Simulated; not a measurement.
# Al2BN: from a guess to a relaxed structure

Where does this trial cell of Al2BN go when cell and atoms are let free?

Program: an electronic-structure code. Level of theory: DFT PBE, scalar-relativistic, plane waves, PAW. These are calculated values, not measurements.

### 1 Starting point

Symmetry: P4/mmm, No. 123, tetragonal system. Conventional cell: a = 2.642 Å, b = 2.642 Å, c = 6.840 Å, α = 90.00°, β = 90.00°, γ = 90.00°. Al (site symmetry 4mm) has 4 N at 2.48 Å and 4 B at 2.58 Å and 4 Al at 2.64 Å in its first shell of neighbours. Around B (site symmetry 4/mmm) lie 8 Al at 2.58 Å and 4 B at 2.64 Å. N (site symmetry 4/mmm) is surrounded by 8 Al at 2.48 Å.

Structure file:

```cif
data_structure
_symmetry_space_group_name_H-M 'P4/mmm'
_symmetry_Int_Tables_number 123
_cell_length_a 2.6421
_cell_length_b 2.6421
_cell_length_c 6.8404
_cell_angle_alpha 90.000
_cell_angle_beta 90.000
_cell_angle_gamma 90.000
_cell_volume 47.75
loop_
_atom_site_label
_atom_site_type_symbol
_atom_site_symmetry_multiplicity
_atom_site_Wyckoff_symbol
_atom_site_fract_x
_atom_site_fract_y
_atom_site_fract_z
_atom_site_occupancy
Al1 Al 2 h 0.50000 0.50000 0.23910 1
B1 B 1 b 0.00000 0.00000 0.50000 1
N1 N 1 a 0.00000 0.00000 0.00000 1
```

The cell is invented: species swapped into a database cell of AlVNi2 (P4/mmm, No. 123), with N on the Al sites, B on the V sites and Al on the Ni sites. Its size is a rough estimate.

### 2 A first look at the guess

File input.yaml:

```yaml
crystal:
  lattice:
    - [2.64208632, 0.0, 0.0]
    - [0.0, 2.64208632, 0.0]
    - [0.0, 0.0, 6.84036713]
  atoms:
    - { symbol: Al, position: [0.5, 0.5, 0.239103] }
    - { symbol: Al, position: [0.5, 0.5, 0.760897] }
    - { symbol: B, position: [0.0, 0.0, 0.5] }
    - { symbol: "N", position: [0.0, 0.0, 0.0] }
basis:
  ecutwfc: 420
kpoints:
  mp_grid: { grid: [6, 6, 4] }
hamiltonian:
  xc: pbe
scf:
  occupations: { method: gaussian, width: 0.1 }
  lower_state_search: "off"
output:
  forces: true
  stress: true
  eigenvalues: true
```

Command:

```bash
$ dft run input.yaml --threads 1 --pin off --max-ram 2560MiB --backend cpu --events-out ev --progress --plain --runs-dir out
```

The log of the run (excerpt; [...] marks lines left out):

```text
[...]
SCF converged after 7 iterations
Free energy (F): -1611.157185 eV
[...]
E sigma→0 (E₀):  -1611.150923 eV
Entropy (-TS):   -0.012522 eV (-3.131 meV/atom)
Fermi energy:    8.513095 eV
[...]
--- Forces (eV/Å), atoms counted from 1 ---
  atom   1  Al     0.00000000     0.00000000    -1.17751343
  atom   2  Al     0.00000000     0.00000000     1.17751343
  atom   3  B     -0.00000000     0.00000000     0.00000000
  atom   4  N     -0.00000000     0.00000000     0.00000000
[...]
--- Stress (GPa, compression-positive) ---
       -4.113686       0.000000       0.000000
        0.000000      -4.113686       0.000000
        0.000000       0.000000     -40.084380
  P = ⅓ Tr σ = -16.1039 GPa (-161.039 kbar)
--- Band table (eV; the first three rows and the last of 30) ---
  k-point 0: bands = ["-7.3110", "-2.9206", "-1.2310", "4.9735", "6.4131", "8.3585", "8.3585", "12.4674", "12.4674", "13.7942", "14.1308"]
[...]
```

Run time: 1.4 s. Hardware: 1 thread of Arm Neoverse V1, shared host; peak memory 0.28 GiB.

The probe gives pressure -16.1 GPa, largest force 1.18 eV/Å, gap on this mesh none (metal). A guess like this is first relaxed loosely on the coarse mesh.

### 3 Spin check on a coarse mesh

Edit input.yaml of step 2 so:

```diff
@@ -9,3 +9,3 @@
     - { symbol: B, position: [0.0, 0.0, 0.5] }
-    - { symbol: "N", position: [0.0, 0.0, 0.0] }
+    - { symbol: "N", position: [0.0, 0.0, 0.0], spin: 1.0 }
 basis:
@@ -23 +23,4 @@
   eigenvalues: true
+  populations: true
+magnetization:
+  spin_polarized: true
```

Command:

```bash
$ dft run input.yaml --threads 1 --pin off --max-ram 2560MiB --backend cpu --events-out ev --progress --plain --runs-dir out
```

The log of the run (excerpt; [...] marks lines left out):

```text
[...]
SCF converged after 21 iterations
Magnetization: 0.1473 μB (7.0736 up, 6.9264 down)
Absolute magnetization: 0.1786 μB (∫|ρ↑−ρ↓|, with the PAW one-centre terms)
Spin contamination: 0.0170 ħ² per cell (⟨S²⟩ above its minimum at these occupations)
[...]
  P = ⅓ Tr σ = -16.0711 GPa (-160.711 kbar)
--- Band table (eV; the first three rows and the last of 60) ---
  k-point 0 ↑: bands = ["-7.3934", "-2.9270", "-1.2343", "4.9510", "6.3957", "8.2134", "8.2134", "12.4698", "12.4698", "13.7682", "14.1258", "15.9191"]
[...]
--- Löwdin populations: 4 sites ---
  site symbol       q [e]    m [muB]
     0     Al      2.3547    -0.0097
     1     Al      2.3547    -0.0097
     2      B      3.4643    -0.0030
     3      N      5.6614     0.1704
  spilling = 0.011768 (of n_electrons = 14.000000)
```

Wall time 5.2 s (1 thread of Arm Neoverse V1, shared host); peak memory 0.29 GiB.

Per atom:

| atom | moment in the atom's sphere (μB) | Löwdin electrons |
| --- | --- | --- |
| Al1 | 0.00 | 2.35 |
| Al2 | 0.00 | 2.35 |
| B3 | 0.00 | 3.46 |
| N4 | 0.16 | 5.66 |

The Löwdin counts miss 0.16 of the 14 electrons, which the atomic orbitals do not span, so they are no charges.

The same cell is solved with trial moments on N. The largest site moment that stays is 0.16 μB and the cell's total 0.15 μB. The workflow keeps spin only above 0.25 μB on a site, so the next run goes without spin.

(Part 1 of 3 ends here.)
